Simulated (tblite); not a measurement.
# CH4F2OSi (SMILES OC(F)(F)[SiH3]): IPEA1-xTB

Aim: the vertical ionisation energy of CH4F2OSi at IPEA1-xTB, from 2 runs. 

The calculation is run with tblite 0.8.0.

33 further runs of the same task are left out: 33 set aside as unsound or not needed.

**1. The molecule**

The species is CH4F2OSi (9 atoms), meant as a singlet with charge 0. SMILES: `OC(F)(F)[SiH3]`. The shape is that of a GFN2-xTB optimisation. This is one conformer, not always the lowest.

Bond lengths: O1–C2 1.344 Å, C2–F3 1.379 Å, C2–F4 1.379 Å, C2–Si5 1.937 Å, O1–H6 0.970 Å, Si5–H7 1.460 Å, Si5–H8 1.459 Å, Si5–H9 1.459 Å. Some angles: O1–C2–F3 110.1°, O1–C2–F4 110.1°, O1–C2–Si5 109.9°, F3–C2–F4 102.4°, F3–C2–Si5 112.1°, F4–C2–Si5 112.0°, C2–O1–H6 111.5°, C2–Si5–H7 105.9°, C2–Si5–H8 104.8°, C2–Si5–H9 104.8°.

**2. Energy and gradient at IPEA1-xTB**

Input file geom.xyz:

```xyz
9

O      0.372540     1.547740    -0.054870
C      0.199900     0.315900    -0.563910
F      1.363000    -0.114910    -1.166350
F     -0.684030     0.360300    -1.621710
Si    -0.392710    -0.894050     0.827620
H      0.669750     2.174350    -0.733580
H     -0.526760    -2.201370     0.191970
H     -1.662720    -0.341650     1.285750
H      0.661030    -0.846310     1.835090
```

Input file script.py:

```python
# IPEA1-xTB energy and gradient
import json
import numpy as np
from tblite.interface import Calculator
from tblite.interface import symbols_to_numbers

symbols = list(map(str, np.loadtxt("geom.xyz", skiprows=2, usecols=0, dtype=str, ndmin=1)))
numbers = np.array(symbols_to_numbers(symbols))
positions = np.loadtxt("geom.xyz", skiprows=2, usecols=(1, 2, 3), ndmin=2) / 0.5291772

tb = Calculator("IPEA1-xTB", numbers, positions, charge=0, uhf=0)
tb.set("accuracy", 0.1)
tb.add("spin-polarization", 1.0)
sp = tb.singlepoint()

print(f"Total energy: {sp.get('energy'):.8f} Eh")
eps = np.atleast_2d(sp.get("orbital-energies")) * 27.211386
occ = np.atleast_2d(sp.get("orbital-occupations"))
filled = occ.sum(axis=0) if eps.shape[0] == 1 else occ[0]
homo = np.nonzero(filled > 0.5)[0].max()
print(f"HOMO {eps[0, homo]:.4f} eV")
if homo + 1 < eps.shape[1]:
    print(f"LUMO {eps[0, homo + 1]:.4f} eV, gap {eps[0, homo + 1] - eps[0, homo]:.4f} eV")
mu = sp.get("dipole") * 2.541746
print(f"dipole: {np.linalg.norm(mu):.4f} D, components " + " ".join(f"{c:.4f}" for c in mu))
q = sp.get("charges")
g = sp.get("gradient")
print("atom     charge      dE/dx        dE/dy        dE/dz   (Eh/bohr)")
for i, s in enumerate(symbols):
    print(f"{s:<2}{i + 1:<3} {q[i]:9.4f} {g[i, 0]:12.7f} {g[i, 1]:12.7f} {g[i, 2]:12.7f}")
print(f"gradient norm {np.linalg.norm(g):.6f} Eh/bohr")
out = {k: np.asarray(sp.get(k)).tolist() for k in ("energy", "gradient", "charges", "dipole", "orbital-energies", "orbital-occupations")}
out.update(symbols=symbols, positions=(positions * 0.529177210903).tolist())
json.dump(out, open("results.json", "w"))
```

Started as:

```
python script.py
```

Log:

```text
------------------------------------------------------------
  cycle        total energy    energy error   density error
------------------------------------------------------------
      1     -21.81425273829  -2.1912830E+01   2.9418329E-01
      2     -22.01661144131  -2.0235870E-01   1.8154949E-01
      3     -22.06053913096  -4.3927690E-02   1.1092254E-01
      4     -22.12925602456  -6.8716894E-02   2.0116235E-02
      5     -22.13049922922  -1.2432047E-03   5.3471480E-03
      6     -22.13068378989  -1.8456067E-04   5.1644857E-04
      7     -22.13068462926  -8.3936713E-07   2.6229136E-04
      8     -22.13068473582  -1.0656574E-07   4.3705339E-05
      9     -22.13068474692  -1.1102635E-08   1.7523323E-05
     10     -22.13068474908  -2.1521736E-09   2.2724616E-06
     11     -22.13068474912  -4.1339376E-11   9.2459739E-07
------------------------------------------------------------

 total:                                   0.023 sec
Total energy: -22.13068475 Eh
HOMO -12.8335 eV
LUMO -6.9637 eV, gap 5.8698 eV
dipole: 1.8649 D, components -0.3393 0.2764 1.8128
atom     charge      dE/dx        dE/dy        dE/dz   (Eh/bohr)
O 1     -0.2926    0.0006453   -0.0038258   -0.0070223
C 2      0.2493    0.0035323    0.0069715   -0.0082857
F 3     -0.1806   -0.0142235    0.0072631    0.0045894
F 4     -0.1807    0.0127063    0.0010421    0.0105623
Si5      0.2412   -0.0020341   -0.0078799    0.0010237
H 6      0.2384    0.0007773   -0.0003411   -0.0036353
H 7     -0.0269   -0.0008308   -0.0115532   -0.0070232
H 8     -0.0240   -0.0105577    0.0063637    0.0024964
H 9     -0.0240    0.0099850    0.0019598    0.0072945
gradient norm 0.036386 Eh/bohr
```

It took 0.35 s on 1 thread of Intel Xeon at 2.50GHz (Skylake/Cascade Lake), shared host.

**3. The doublet cation, same level**

Input file xtb_job.py:

```python
import json
import numpy as np
from tblite.interface import Calculator

symbols = ["O", "C", "F", "F", "Si", "H", "H", "H", "H"]
numbers = np.array([8, 6, 9, 9, 14, 1, 1, 1, 1])
positions = np.array([
    [0.372540, 1.547740, -0.054870],
    [0.199900, 0.315900, -0.563910],
    [1.363000, -0.114910, -1.166350],
    [-0.684030, 0.360300, -1.621710],
    [-0.392710, -0.894050, 0.827620],
    [0.669750, 2.174350, -0.733580],
    [-0.526760, -2.201370, 0.191970],
    [-1.662720, -0.341650, 1.285750],
    [0.661030, -0.846310, 1.835090],
]) / 0.5291772

calc = Calculator("IPEA1-xTB", numbers, positions, charge=1, uhf=1)
calc.set("verbosity", 0)
calc.set("accuracy", 0.1)
calc.add("spin-polarization", 1.0)
res = calc.singlepoint()

print(f"Total energy: {res.get('energy'):.8f} Eh")
eps = np.atleast_2d(res.get("orbital-energies")) * 27.211386
occ = np.atleast_2d(res.get("orbital-occupations"))
filled = occ.sum(axis=0) if eps.shape[0] == 1 else occ[0]
homo = np.nonzero(filled > 0.5)[0].max()
print("  MO   occupation   energy/eV")
for i in range(max(0, homo - 4), min(eps.shape[1], homo + 5)):
    print(f"{i + 1:4d} {filled[i]:10.4f} {eps[0, i]:12.4f}")
mu = res.get("dipole") * 2.541746
print(f"|mu|: {np.linalg.norm(mu):.4f} D, components " + " ".join(f"{c:.4f}" for c in mu))
q = res.get("charges")
g = res.get("gradient")
print("atom     charge      dE/dx        dE/dy        dE/dz   (Eh/bohr)")
for i, s in enumerate(symbols):
    print(f"{s:<2}{i + 1:<3} {q[i]:9.4f} {g[i, 0]:12.7f} {g[i, 1]:12.7f} {g[i, 2]:12.7f}")
print(f"gradient norm {np.linalg.norm(g):.6f} Eh/bohr")
out = {k: np.asarray(res.get(k)).tolist() for k in ("energy", "gradient", "charges", "dipole", "orbital-energies", "orbital-occupations")}
out.update(symbols=symbols, positions=(positions * 0.529177210903).tolist())
json.dump(out, open("results.json", "w"))
```

Started as:

```
python xtb_job.py
```

Log:

```text
Total energy: -21.56618549 Eh
  MO   occupation   energy/eV
  12     1.0000     -19.8799
  13     1.0000     -18.9518
  14     1.0000     -18.0880
  15     1.0000     -18.0817
  16     1.0000     -18.0170
  17     0.0000     -12.1532
  18     0.0000     -11.0075
  19     0.0000     -10.7168
  20     0.0000     -10.3827
|mu|: 2.0397 D, components -0.5666 -0.6777 1.8385
atom     charge      dE/dx        dE/dy        dE/dz   (Eh/bohr)
O 1     -0.2262    0.0109967    0.0282385   -0.0199259
C 2      0.3153   -0.0295320   -0.0573921    0.0731898
F 3     -0.0533    0.0145439    0.0139993   -0.0208140
F 4     -0.0534    0.0024053    0.0168451   -0.0235264
Si5      0.4876    0.0037037    0.0037179   -0.0126106
H 6      0.3222    0.0007514    0.0004707   -0.0028248
H 7      0.0678   -0.0010870   -0.0066839   -0.0015049
H 8      0.0700   -0.0047704    0.0012098    0.0031164
H 9      0.0699    0.0029883   -0.0004053    0.0049005
gradient norm 0.113280 Eh/bohr
```

Wall time 0.32 s (1 thread of Intel Xeon at 2.50GHz (Skylake/Cascade Lake), shared host).

**4. What came out**

Level: IPEA1-xTB.

```
                                             quantity         value
                       singlet CH4F2OSi: total energy  -22.13068 Eh
                      singlet CH4F2OSi: dipole moment        1.86 D
                        singlet CH4F2OSi: HOMO energy     -12.83 eV
                        singlet CH4F2OSi: LUMO energy      -6.96 eV
                      singlet CH4F2OSi: HOMO–LUMO gap       5.87 eV
           singlet CH4F2OSi: largest force on an atom    0.854 eV/Å
                         doublet cation: total energy  -21.56619 Eh
doublet cation: HOMO energy (as the program lists it)     -18.02 eV
doublet cation: LUMO energy (as the program lists it)     -12.15 eV
             doublet cation: largest force on an atom    5.018 eV/Å
   vertical ionisation energy (to the doublet cation)     15.361 eV
```

**Reading.** The vertical ionisation energy comes to 15.36 eV (354 kcal/mol). The largest force (singlet CH4F2OSi) is 0.85 eV/Å: the shape isn't a stationary point for this species at this level. No empirical shift is applied, and without it xTB methods put this difference several eV too high. Mulliken charges (singlet CH4F2OSi) run from -0.29 on O1 to +0.25 on C2.
